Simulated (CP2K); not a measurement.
# [WClO3]− ([WO3Cl]-) at PM6

Aim: the energy change on altering one bond length of [WClO3]− ([WO3Cl]-) at PM6, from 2 runs. 

Program for the calculation: CP2K 2026.2.

1 further run of the same task is left out (set aside as unsound or not needed).

### Step 1. The system as given

[WClO3]−: 5 atoms, total charge -1, spin state singlet. As SMILES, `[O]=[W-](=[O])(=[O])[Cl]`. The shape comes from GFN2-xTB, which is rough for such elements, and wasn't checked as a minimum.

Bond lengths: W1–O2 1.705 Å, W1–O3 1.705 Å, W1–O4 1.705 Å, W1–Cl5 2.270 Å. Angles: O2–W1–O3 113.9°, O2–W1–O4 113.9°, O2–W1–Cl5 104.7°, O3–W1–O4 113.8°, O3–W1–Cl5 104.5°, O4–W1–Cl5 104.7°.

### Step 2. Energy and gradient at PM6

The input, molecule.xyz:

```xyz
5

W      0.091580     0.159630     0.067130
O      0.032220     0.018350     1.765110
O      1.664480     0.042420    -0.579790
O     -0.810700     1.468510    -0.548360
Cl    -0.977580    -1.688910    -0.704090
```

The input, run.inp:

```
&GLOBAL
 PROJECT_NAME run
 RUN_TYPE ENERGY_FORCE
 PRINT_LEVEL MEDIUM
&END GLOBAL

&FORCE_EVAL
 METHOD QS
 &DFT
  CHARGE -1
  MULTIPLICITY 1
  &QS
   METHOD PM6
   EPS_DEFAULT 1.0E-10
   &SE
    &COULOMB
     CUTOFF [angstrom] 50
     RC_RANGE [angstrom] 0
    &END COULOMB
    &EXCHANGE
     CUTOFF [angstrom] 50
     RC_RANGE [angstrom] 0
    &END EXCHANGE
   &END SE
  &END QS
  &POISSON
   PERIODIC NONE
   POISSON_SOLVER ANALYTIC
  &END POISSON
  &SCF
   SCF_GUESS ATOMIC
   EPS_SCF 1.0E-06
   MAX_SCF 40
   &OT ON
    MINIMIZER DIIS
    PRECONDITIONER FULL_ALL
   &END OT
   &OUTER_SCF
    EPS_SCF 1.0E-06
    MAX_SCF 8
   &END OUTER_SCF
  &END SCF
  &PRINT
   &MOMENTS
    PERIODIC F
    REFERENCE COM
    MAX_MOMENT 1
   &END MOMENTS
   &MO_CUBES
    NLUMO 3
    NHOMO -1
    WRITE_CUBE F
   &END MO_CUBES
   &HIRSHFELD OFF
   &END HIRSHFELD
  &END PRINT
 &END DFT
 &SUBSYS
  &CELL
   ABC [angstrom] 18.6 19.2 18.5
   PERIODIC NONE
  &END CELL
  &TOPOLOGY
   COORD_FILE_NAME molecule.xyz
   COORD_FILE_FORMAT XYZ
   &CENTER_COORDINATES
   &END CENTER_COORDINATES
  &END TOPOLOGY
 &END SUBSYS
 &PRINT
  &FORCES ON
  &END FORCES
 &END PRINT
&END FORCE_EVAL
```

Started as:

```bash
$ OMP_NUM_THREADS=1 cp2k.psmp -i run.inp > run.out 2>&1
```

Output, shortened:

```text
CP2K| version string:                                       CP2K version 2026.2
[...]
 GLOBAL| Method name                                                        CP2K
[...]
 GLOBAL| Run type                                                   ENERGY_FORCE
[...]
                             - Atoms:                                          5
[...]
                             - Spherical basis functions:                     30
[...]
 Number of electrons:                                                         32
[...]
     1 OT DIIS     0.15E+00    0.0     0.29298474       -43.2604544212 -4.33E+01
[...]
     6 OT DIIS     0.15E+00    0.0     0.00000029       -47.8462454878 -1.42E-10
  *** SCF run converged in     6 steps ***
  Core-core repulsion energy [eV]:                           1887.75248770645817
  Core Hamiltonian energy [eV]:                             -2213.00084932620075
  Two-electron integral energy [eV]:                        -1953.42838089032966
  Electronic energy [eV]:                                   -3189.71503977136581
  Total energy [eV]:                                        -1301.96255206490764
  Atomic reference energy [eV]:                              1301.19702981254682
  Heat of formation [kcal/mol]:                               -17.65336391562352
[...]
 SE_DIPOLE| Moment [Debye]          0.83238086       1.42549582       0.58976339
 SE_DIPOLE| Derivative [a.u.]       0.00000000       0.00000000       0.00000000
 *** WARNING in qs_scf_post_se.F:140 :: Printing of MO cube files not ***
 *** implemented for Semi-Empirical method.                           ***
 ENERGY| Total FORCE_EVAL ( QS ) energy [hartree]            -47.846245487858077
 FORCES| Atomic forces [hartree/bohr]
 FORCES|   Atom     x               y               z               |f|
 FORCES|      1 -1.37479882E-03 -2.59778969E-03 -1.02504990E-03   3.11276571E-03
 FORCES|      2 -4.55760177E-03 -9.45784027E-03  7.21702881E-02   7.29299181E-02
 FORCES|      3  6.63465911E-02 -8.29037545E-03 -2.93608821E-02   7.30250770E-02
 FORCES|      4 -4.11256468E-02  5.34896152E-02 -2.80426917E-02   7.30674368E-02
 FORCES|      5 -1.92885437E-02 -3.31436098E-02 -1.37416644E-02   4.07354898E-02
 FORCES| Sum     6.10622664E-16  2.22044605E-16 -1.66533454E-16
 FORCES| Total atomic force                                       6.70743792E-16
[...]
```

Run time: 0.97 s. Hardware: 1 thread of Arm Neoverse N1, shared host; peak memory 0.14 GiB.

### Step 3. The distorted shape at the same level

The input, molecule.xyz:

```xyz
5

W      1.160732     2.008156     0.838344
O      1.101372     1.866876     2.536324
O      2.733632     1.890946     0.191424
O      0.258452     3.317036     0.222854
Cl    -0.977580    -1.688910    -0.704090
```

The input, run.inp:

```
&GLOBAL
 PROJECT_NAME run
 RUN_TYPE ENERGY_FORCE
 PRINT_LEVEL MEDIUM
&END

&FORCE_EVAL
 METHOD Quickstep
 &DFT
  CHARGE -1
  MULTIPLICITY 1
  &QS
   METHOD PM6
   EPS_DEFAULT 1.0E-10
   &SE
    &COULOMB
     CUTOFF [angstrom] 50
     RC_RANGE [angstrom] 0
    &END
    &EXCHANGE
     CUTOFF [angstrom] 50
     RC_RANGE [angstrom] 0
    &END
   &END
  &END
  &POISSON
   PERIODIC NONE
   POISSON_SOLVER ANALYTIC
  &END
  &SCF
   SCF_GUESS ATOMIC
   EPS_SCF 1.0E-06
   MAX_SCF 40
   &OT ON
    MINIMIZER DIIS
    PRECONDITIONER FULL_ALL
   &END
   &OUTER_SCF
    EPS_SCF 1.0E-06
    MAX_SCF 8
   &END
  &END
  &PRINT
   &MOMENTS
    PERIODIC F
    REFERENCE COM
    MAX_MOMENT 1
   &END
   &MO_CUBES
    NLUMO 3
    NHOMO -1
    WRITE_CUBE F
   &END
   &HIRSHFELD OFF
   &END
  &END
 &END
 &SUBSYS
  &CELL
   ABC [angstrom] 19.7 21 19.2
   PERIODIC NONE
  &END
  &TOPOLOGY
   COORD_FILE_NAME molecule.xyz
   COORD_FILE_FORMAT XYZ
   &CENTER_COORDINATES
   &END
  &END
 &END
 &PRINT
  &FORCES ON
  &END
 &END
&END
```

Started as:

```bash
$ OMP_NUM_THREADS=1 cp2k.psmp -i run.inp -o run.out
```

Output, shortened:

```text
CP2K| version string:                                       CP2K version 2026.2
[...]
 GLOBAL| Method name                                                        CP2K
[...]
 GLOBAL| Run type                                                   ENERGY_FORCE
[...]
                             - Atoms:                                          5
[...]
                             - Spherical basis functions:                     30
[...]
 Number of electrons:                                                         32
[...]
     1 OT DIIS     0.15E+00    0.0     0.33869396       -43.2194749780 -4.32E+01
[...]
     7 OT DIIS     0.15E+00    0.0     0.00000045       -47.7875456654 -2.66E-10
  *** SCF run converged in     7 steps ***
  Core-core repulsion energy [eV]:                           1606.43243343976133
  Core Hamiltonian energy [eV]:                             -2200.90930462432698
  Two-electron integral energy [eV]:                        -1411.77675496108077
  Electronic energy [eV]:                                   -2906.79768210486736
  Total energy [eV]:                                        -1300.36524866510626
  Atomic reference energy [eV]:                              1301.19702981254682
  Heat of formation [kcal/mol]:                                19.18133045595973
[...]
 SE_DIPOLE| Moment [Debye]         -7.19953860     -12.45935229      -5.20213985
 SE_DIPOLE| Derivative [a.u.]       0.00000000       0.00000000       0.00000000
 *** WARNING in qs_scf_post_se.F:140 :: Printing of MO cube files not ***
 *** implemented for Semi-Empirical method.                           ***
 ENERGY| Total FORCE_EVAL ( QS ) energy [hartree]            -47.787545665465935
 FORCES| Atomic forces [hartree/bohr]
 FORCES|   Atom     x               y               z               |f|
 FORCES|      1 -1.30438447E-02 -2.26517517E-02 -9.34393401E-03   2.77588336E-02
 FORCES|      2 -2.47616093E-03 -5.14982953E-03  4.07499877E-02   4.11486769E-02
 FORCES|      3  3.74772994E-02 -4.58688277E-03 -1.65160809E-02   4.12112654E-02
 FORCES|      4 -2.31310093E-02  3.03453058E-02 -1.57479542E-02   4.12780721E-02
 FORCES|      5  1.17371552E-03  2.04315819E-03  8.57981460E-04   2.50763548E-03
 FORCES| Sum    -9.15933995E-16 -2.22044605E-16  5.55111512E-17
 FORCES| Total atomic force                                       9.44097653E-16
[...]
```

It took 0.94 s on 1 thread of Arm Neoverse N1, shared host; peak memory 0.14 GiB.

### Step 4. Results

Level: PM6.

```
                                                          quantity           value
                                         first shape: total energy    -47.84625 Eh
            first shape: heat of formation at this unrelaxed shape  -17.7 kcal/mol
                             first shape: largest force on an atom      3.757 eV/Å
                                     distorted shape: total energy    -47.78755 Eh
        distorted shape: heat of formation at this unrelaxed shape   19.2 kcal/mol
                         distorted shape: largest force on an atom      2.123 eV/Å
energy change with the W1–Cl5 bond stretched from 2.270 to 4.541 Å        1.597 eV
```

In words: With the W1–Cl5 bond stretched from 2.270 to 4.541 Å the energy rises by 1.60 eV (37 kcal/mol). The first shape isn't relaxed at this level, so the change isn't measured from a minimum. The largest force (first shape) is 3.76 eV/Å: the shape isn't a stationary point for this species at this level.
